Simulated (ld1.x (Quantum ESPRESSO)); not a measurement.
# Promethium: generating and testing a TM potential, part 2 of 2

Aim: build the potential from the settings below, then test how well it stands in for the atom: other configurations, scattering, ghost states and the plane-wave cutoff that it needs.

ld1.x (Quantum ESPRESSO) 7.5; PBEsol, scalar-relativistic. Earlier steps stand in the parts before.

**3. Configuration tests**

Pm.test.in reads:

```
 &input
   title='Pm', zed=61., rel=1, dft='PBESOL', iswitch=2,
   config='[Xe] 4f5 5d0 6s0 6p0'
 /
 &test
   file_pseudo='Pm.UPF', nconf=8,
   configts(1)='4f5 5s2 5p6 5d0 6s0 6p0',
   configts(2)='4f5 5s2 5p6 5d0 6s2 6p0',
   configts(3)='4f5 5s2 5p6 5d0 6s1 6p0',
   configts(4)='4f4 5s2 5p6 5d0 6s0 6p0',
   configts(5)='4f5 5s2 5p6 5d1 6s0 6p0',
   configts(6)='4f3 5s2 5p6 5d0 6s0 6p0',
   configts(7)='4f5 5s2 5p6 5d0 6s0 6p1',
   configts(8)='4f5 5s2 5p5 5d0 6s2 6p0'
 /
```

On the command line:

```console
$ ld1.x < Pm.test.in > Pm.test.out
```

Pm.test.out, the pseudopotential blocks:

```text
     ---------------------- Testing the pseudopotential ----------------------

     Pm
     scalar relativistic calculation

     atomic number is 61.00   valence charge is 15.00
     dft =PBESOL   lsd =0 sic =0 latt =0  beta=0.20 tr2=1.0E-14
     mesh =1259 r(mesh) = 100.89962 xmin = -7.00 dx = 0.01250

     n l     nl             e AE (Ry)        e PS (Ry)    De AE-PS (Ry)
     4 3     4F   1( 5.00)       -1.11842       -1.11842       -0.00000
     1 0     5S   1( 2.00)       -4.04851       -4.04851        0.00000
     2 1     5P   1( 6.00)       -2.63052       -2.63054        0.00001
     3 2     5D   1( 0.00)       -0.99548       -0.99548       -0.00000
     2 0     6S   1( 0.00)       -0.98657       -1.05247        0.06590  !
     3 1     6P   1( 0.00)       -0.70339       -0.70587        0.00248

     eps = 1.6E-15  iter = 11

     Etot =  -20032.713119 Ry,  -10016.356560 Ha, -272558.947124 eV
     Etotps =  -181.250809 Ry,     -90.625404 Ha,   -2466.042883 eV

     Ekin =     111.133604 Ry,      55.566802 Ha,    1512.049707 eV
     Encl =    -253.358479 Ry,    -126.679240 Ha,   -3447.117717 eV
     Ehrt =     107.255292 Ry,      53.627646 Ha,    1459.282594 eV
     Ecxc =     -68.970919 Ry,     -34.485459 Ha,    -938.397153 eV
     (Ecc =     -47.515079 Ry,     -23.757540 Ha,    -646.475588 eV)
     Epseu=     -77.310307 Ry,     -38.655154 Ha,   -1051.860314 eV

     ---------------------- End of pseudopotential test ----------------------

     ---------------------- Testing the pseudopotential ----------------------

     Pm
     [...]
     n l     nl             e AE (Ry)        e PS (Ry)    De AE-PS (Ry)
     4 3     4F   1( 5.00)       -0.16088       -0.10109       -0.05980  !
     1 0     5S   1( 2.00)       -3.07958       -3.02762       -0.05196  !
     2 1     5P   1( 6.00)       -1.66715       -1.61966       -0.04749  !
     3 2     5D   1( 0.00)       -0.13369       -0.10445       -0.02924  !
     2 0     6S   1( 2.00)       -0.26167       -0.27190        0.01023  !
     3 1     6P   1( 0.00)       -0.08849       -0.07400       -0.01449  !

     eps = 3.6E-15  iter = 19

     Etot =  -20033.942866 Ry,  -10016.971433 Ha, -272575.678672 eV
     Etotps =  -182.545714 Ry,     -91.272857 Ha,   -2483.660967 eV
     dEtot_ae =      -1.229746 Ry
     dEtot_ps =      -1.294905 Ry,   Delta E=       0.065159 Ry

     [...]
     ---------------------- End of pseudopotential test ----------------------

     ---------------------- Testing the pseudopotential ----------------------

     Pm
     [...]
     n l     nl             e AE (Ry)        e PS (Ry)    De AE-PS (Ry)
     4 3     4F   1( 5.00)       -0.60282       -0.56309       -0.03973  !
     1 0     5S   1( 2.00)       -3.52678       -3.49312       -0.03366  !
     2 1     5P   1( 6.00)       -2.11321       -2.08326       -0.02995  !
     3 2     5D   1( 0.00)       -0.53494       -0.51459       -0.02035  !
     2 0     6S   1( 1.00)       -0.61061       -0.64010        0.02950  !
     3 1     6P   1( 0.00)       -0.38535       -0.37279       -0.01256  !

     eps = 7.1E-16  iter = 14

     Etot =  -20033.509903 Ry,  -10016.754951 Ha, -272569.787911 eV
     Etotps =  -182.093678 Ry,     -91.046839 Ha,   -2477.510700 eV
     dEtot_ae =      -0.796783 Ry
     dEtot_ps =      -0.842869 Ry,   Delta E=       0.046086 Ry

     [...]
     ---------------------- End of pseudopotential test ----------------------

     ---------------------- Testing the pseudopotential ----------------------

     Pm
     [...]
     n l     nl             e AE (Ry)        e PS (Ry)    De AE-PS (Ry)
     4 3     4F   1( 4.00)       -2.33017       -2.30532       -0.02485  !
     1 0     5S   1( 2.00)       -5.09507       -5.11009        0.01502  !
     2 1     5P   1( 6.00)       -3.60648       -3.60156       -0.00492
     3 2     5D   1( 0.00)       -1.78275       -1.77693       -0.00581  !
     2 0     6S   1( 0.00)       -1.57768       -1.71586        0.13819  !
     3 1     6P   1( 0.00)       -1.21223       -1.21972        0.00749  !

     eps = 8.6E-15  iter =  9

     Etot =  -20031.005277 Ry,  -10015.502639 Ha, -272535.710750 eV
     Etotps =  -179.555687 Ry,     -89.777844 Ha,   -2442.979580 eV
     dEtot_ae =       1.707842 Ry
     dEtot_ps =       1.695122 Ry,   Delta E=       0.012720 Ry

     [...]
     ---------------------- End of pseudopotential test ----------------------

     ---------------------- Testing the pseudopotential ----------------------

     Pm
     [...]
     n l     nl             e AE (Ry)        e PS (Ry)    De AE-PS (Ry)
     4 3     4F   1( 5.00)       -0.47138       -0.47305        0.00168
     1 0     5S   1( 2.00)       -3.38831       -3.39141        0.00310
     2 1     5P   1( 6.00)       -1.98326       -1.98317       -0.00009
     3 2     5D   1( 1.00)       -0.44339       -0.44300       -0.00039
     2 0     6S   1( 0.00)       -0.54321       -0.58550        0.04229  !
     3 1     6P   1( 0.00)       -0.33391       -0.33502        0.00111

     eps = 8.1E-15  iter = 17

     Etot =  -20033.421830 Ry,  -10016.710915 Ha, -272568.589618 eV
     Etotps =  -181.959424 Ry,     -90.979712 Ha,   -2475.684081 eV
     dEtot_ae =      -0.708710 Ry
     dEtot_ps =      -0.708615 Ry,   Delta E=      -0.000095 Ry

     [...]
     ---------------------- End of pseudopotential test ----------------------

     ---------------------- Testing the pseudopotential ----------------------

     Pm
     [...]
     n l     nl             e AE (Ry)        e PS (Ry)    De AE-PS (Ry)
     4 3     4F   1( 3.00)       -3.74272       -3.65604       -0.08667  !
     1 0     5S   1( 2.00)       -6.25671       -6.29094        0.03423  !
     2 1     5P   1( 6.00)       -4.68821       -4.67101       -0.01720  !
     3 2     5D   1( 0.00)       -2.68218       -2.66253       -0.01965  !
     2 0     6S   1( 0.00)       -2.24589       -2.50268        0.25678  !
     3 1     6P   1( 0.00)       -1.80471       -1.82158        0.01687  !

     eps = 4.9E-15  iter = 12

     Etot =  -20027.980369 Ry,  -10013.990185 Ha, -272494.554777 eV
     Etotps =  -176.586106 Ry,     -88.293053 Ha,   -2402.576363 eV
     dEtot_ae =       4.732750 Ry
     dEtot_ps =       4.664703 Ry,   Delta E=       0.068047 Ry

     [...]
     ---------------------- End of pseudopotential test ----------------------

     ---------------------- Testing the pseudopotential ----------------------

     Pm
     [...]
     n l     nl             e AE (Ry)        e PS (Ry)    De AE-PS (Ry)
     4 3     4F   1( 5.00)       -0.68911       -0.68702       -0.00209
     1 0     5S   1( 2.00)       -3.61669       -3.61530       -0.00139
     2 1     5P   1( 6.00)       -2.20091       -2.19933       -0.00159
     3 2     5D   1( 0.00)       -0.59995       -0.59882       -0.00113
     2 0     6S   1( 0.00)       -0.65690       -0.70475        0.04785  !
     3 1     6P   1( 1.00)       -0.43357       -0.43426        0.00069

     eps = 7.0E-15  iter = 16

     Etot =  -20033.285765 Ry,  -10016.642882 Ha, -272566.738362 eV
     Etotps =  -181.824998 Ry,     -90.912499 Ha,   -2473.855120 eV
     dEtot_ae =      -0.572645 Ry
     dEtot_ps =      -0.574189 Ry,   Delta E=       0.001543 Ry

     [...]
     ---------------------- End of pseudopotential test ----------------------

     ---------------------- Testing the pseudopotential ----------------------

     Pm
     [...]
     n l     nl             e AE (Ry)        e PS (Ry)    De AE-PS (Ry)
     4 3     4F   1( 5.00)       -0.94010       -0.84157       -0.09852  !
     1 0     5S   1( 2.00)       -3.85001       -3.76718       -0.08283  !
     2 1     5P   1( 5.00)       -2.40437       -2.33553       -0.06884  !
     3 2     5D   1( 0.00)       -0.72209       -0.67647       -0.04563  !
     2 0     6S   1( 2.00)       -0.72085       -0.74859        0.02774  !
     3 1     6P   1( 0.00)       -0.45838       -0.43478       -0.02360  !

     eps = 9.8E-15  iter = 15

     Etot =  -20031.919045 Ry,  -10015.959523 Ha, -272548.143195 eV
     Etotps =  -180.578385 Ry,     -90.289192 Ha,   -2456.894085 eV
     dEtot_ae =       0.794074 Ry
     dEtot_ps =       0.672424 Ry,   Delta E=       0.121650 Ry

     [...]
     ---------------------- End of pseudopotential test ----------------------
```

Excitation and ionisation energies from 4f5 5s2 5p6 5d0 6s0 6p0, with the error of the potential.

| valence configuration | charge | ΔE all-electron (eV) | error AE − PS (meV) |
| --- | --- | --- | --- |
| 4f5 5s2 5p6 5d0 6s2 6p0 | 0 | -16.732 | +887 |
| 4f5 5s2 5p6 5d0 6s1 6p0 | +1 | -10.841 | +627 |
| 4f4 5s2 5p6 5d0 6s0 6p0 | +3 | 23.236 | +173 |
| 4f5 5s2 5p6 5d1 6s0 6p0 | +1 | -9.642 | -1.3 |
| 4f3 5s2 5p6 5d0 6s0 6p0 | +4 | 64.392 | +926 |
| 4f5 5s2 5p6 5d0 6s0 6p1 | +1 | -7.791 | +21 |
| 4f5 5s2 5p5 5d0 6s2 6p0 | +1 | 10.804 | +1655 |

**4. Does it scatter like the atom?**

Taken from the files of the generation run. The phase is arctan(r·u′/u) with u = r·R, unwrapped, with energies in Ry. A pole is an energy at which the radial function vanishes at the test radius. The pseudo phase is shifted by a multiple of π to meet the all-electron one at the reference energy. Levels narrower than the energy grid can be missing from the poles. The last column is the largest difference on the grid between −1 and +1 Ry.

| channel | radius (bohr) | reference (Ry) | poles AE | poles PS | window around the reference with phases within 0.05 rad (Ry) | largest difference near zero (rad) |
| --- | --- | --- | --- | --- | --- | --- |
| s | 2.45 | -4.05 | -3.71 | -3.71, 2.43 | below -1.7 | 1.270 |
| p | 2.45 | -2.63 | -1.95 | -1.95 | below 0.9 | 0.039 |
| d | 2.45 | -1.00 | 0.76 | 0.73 | below 3.5 | 0.003 |
| f | 2.45 | -1.12 | -0.99, 4.28 | -0.99, 4.84 | the whole range | 0.017 |

Phases (rad) along the scan:

| E (Ry) | s AE | s PS | f AE | f PS |
| --- | --- | --- | --- | --- |
| -6.00 | 1.323 | 1.321 | 1.400 | 1.400 |
| -5.48 | 1.280 | 1.277 | 1.392 | 1.391 |
| -4.96 | 1.183 | 1.177 | 1.382 | 1.382 |
| -4.44 | 0.614 | 0.595 | 1.371 | 1.370 |
| -3.92 | -1.448 | -1.448 | 1.357 | 1.356 |
| -3.40 | -1.657 | -1.662 | 1.339 | 1.338 |
| -2.88 | -1.734 | -1.745 | 1.315 | 1.313 |
| -2.36 | -1.790 | -1.810 | 1.280 | 1.278 |
| -1.84 | -1.849 | -1.887 | 1.212 | 1.209 |
| -1.32 | -1.923 | -2.007 | 0.826 | 0.819 |
| -0.80 | -2.039 | -2.260 | -1.743 | -1.746 |
| -0.28 | -2.255 | -2.996 | -1.909 | -1.915 |
| 0.24 | -2.747 | -4.017 | -2.062 | -2.073 |
| 0.76 | -3.598 | -4.401 | -2.353 | -2.370 |
| 1.28 | -4.140 | -4.557 | -3.092 | -3.091 |
| 1.80 | -4.375 | -4.643 | -3.989 | -3.952 |
| 2.32 | -4.495 | -4.701 | -4.363 | -4.328 |
| 2.84 | -4.568 | -4.749 | -4.525 | -4.492 |
| 3.36 | -4.617 | -4.794 | -4.615 | -4.582 |
| 3.88 | -4.654 | -4.844 | -4.675 | -4.641 |
| 4.40 | -4.683 | -4.909 | -4.722 | -4.683 |
| 4.92 | -4.708 | -5.014 | -4.763 | -4.717 |

**5. Cutoff and ghost test in a Bessel basis**

This step uses the generator's waves and projectors in a separate script. Basis: spherical Bessel functions vanishing at 20 bohr, q² up to the cutoff; potential fixed at the reference.

All-electron valence levels (Ry): 5p -2.6305, 6p -0.7034, 5d -0.9955, 4f -1.1184, 5s -4.0485, 6s -0.9866. The lowest levels of each channel (Ry) by cutoff; the last column sums, over occupied levels, occupation times the distance from the level at 400 Ry. A positive value at high cutoff is not a bound level.

| cutoff (Ry) | p #1 | p #2 | d #1 | f #1 | s #1 | s #2 | Σ f·Δε (mRy) |
| --- | --- | --- | --- | --- | --- | --- | --- |
| 8 | -2.5384 | -0.6911 | -0.9588 | -0.3025 | -3.9416 | -1.0395 | 4846.2 |
| 18 | -2.5790 | -0.7001 | -0.9954 | -0.3081 | -4.0417 | -1.0497 | 4374.2 |
| 30 | -2.6259 | -0.7054 | -0.9954 | -0.3094 | -4.0446 | -1.0519 | 4080.6 |
| 50 | -2.6288 | -0.7057 | -0.9955 | -0.3168 | -4.0483 | -1.0524 | 4018.9 |
| 70 | -2.6304 | -0.7059 | -0.9955 | -0.5486 | -4.0485 | -1.0525 | 2850.2 |
| 110 | -2.6305 | -0.7059 | -0.9955 | -1.1021 | -4.0485 | -1.0525 | 81.7 |
| 140 | -2.6305 | -0.7059 | -0.9955 | -1.1177 | -4.0485 | -1.0525 | 3.5 |
| 160 | -2.6305 | -0.7059 | -0.9955 | -1.1181 | -4.0485 | -1.0525 | 1.8 |
| 200 | -2.6305 | -0.7059 | -0.9955 | -1.1183 | -4.0485 | -1.0525 | 0.7 |
| 260 | -2.6305 | -0.7059 | -0.9955 | -1.1184 | -4.0485 | -1.0525 | 0.0 |
| 400 | -2.6305 | -0.7059 | -0.9955 | -1.1184 | -4.0485 | -1.0525 | 0.0 |

The sum stays within 10 mRy from 140 Ry and within 1 mRy from 200 Ry. The sum leaves out empty levels, which can need more. Ghost test: no level below the all-electron spectrum of its channel (p, d, f, s tested).

**6. Results**

What follows sums up all 2 parts.

| quantity | value |
| --- | --- |
| cutoffs for 10 and 1 mRy, occupied levels | 140 Ry and 200 Ry |
| bound ghosts | none found |
| largest test error (AE − PS) | +1655 meV, for 4f5 5s2 5p5 5d0 6s2 6p0 |
| largest phase difference near zero energy, channels read | 1.270 rad |

By total energies transferability is poor: the largest error is 1655 meV on 10.8 eV, for 4f5 5s2 5p5 5d0 6s2 6p0. By its cutoff, 140 Ry for the looser tolerance, it is very hard. The slowest occupied level is 4f: taken alone it needs 140 Ry to come within 1 mRy, against 60 Ry for 5p. No bound ghost shows below the valence levels. Near zero energy the largest phase difference among the channels read is 1.27 rad, in the s channel. These are tests on the free atom; a crystal test is still owed.

Time and hardware: the run behind this took 2.1 s on one thread of Arm Neoverse V1. The machine was shared with other jobs.
